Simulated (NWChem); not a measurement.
Basis-set dependence for pyrazole (C3H4N2)

```xyz
9

C     -0.0633    -1.1977     0.0000
C     -1.1265    -0.2672     0.0000
N     -0.6845     0.9825     0.0000
N      0.6388     0.8695     0.0000
C      1.0725    -0.4120     0.0000
H     -0.1154    -2.2836     0.0000
H     -2.1984    -0.4630     0.0000
H      1.2066     1.7069     0.0000
H      2.1312    -0.6629     0.0000
```
Charge 0, spin multiplicity 1.

The numbers come from NWChem runs, not from measurements. Structure: optimised with PBE0/def2-SVP, a minimum by its harmonic frequencies.

Hartree-Fock energies in Ha, correlation energies in mHa.

The correlated methods keep 5 core orbitals frozen. No row is a measurement; the coupled-cluster row has its own basis-set and correlation limits.

| basis | functions | RHF | MP2 | SCS-MP2 | CCSD | CCSD+T(CCSD) | CCSD(T) | CR-CCSD[T] | CR-CCSD(T) |
|---|---|---|---|---|---|---|---|---|---|
| STO-3G | 29 | -221.97190 | -288.2 | -294.0 | -337.7 | -345.9 | -345.6 | -343.9 | -343.6 |
| cc-pVDZ | 90 | -224.81443 | -726.1 | -701.8 | -748.3 | -780.2 | -779.2 | -770.6 | -769.9 |

From STO-3G to cc-pVDZ the Hartree-Fock energy moves by -2842.5 mHa and the MP2 correlation energy by -437.9 mHa, which is 60 % of its value in the larger set.
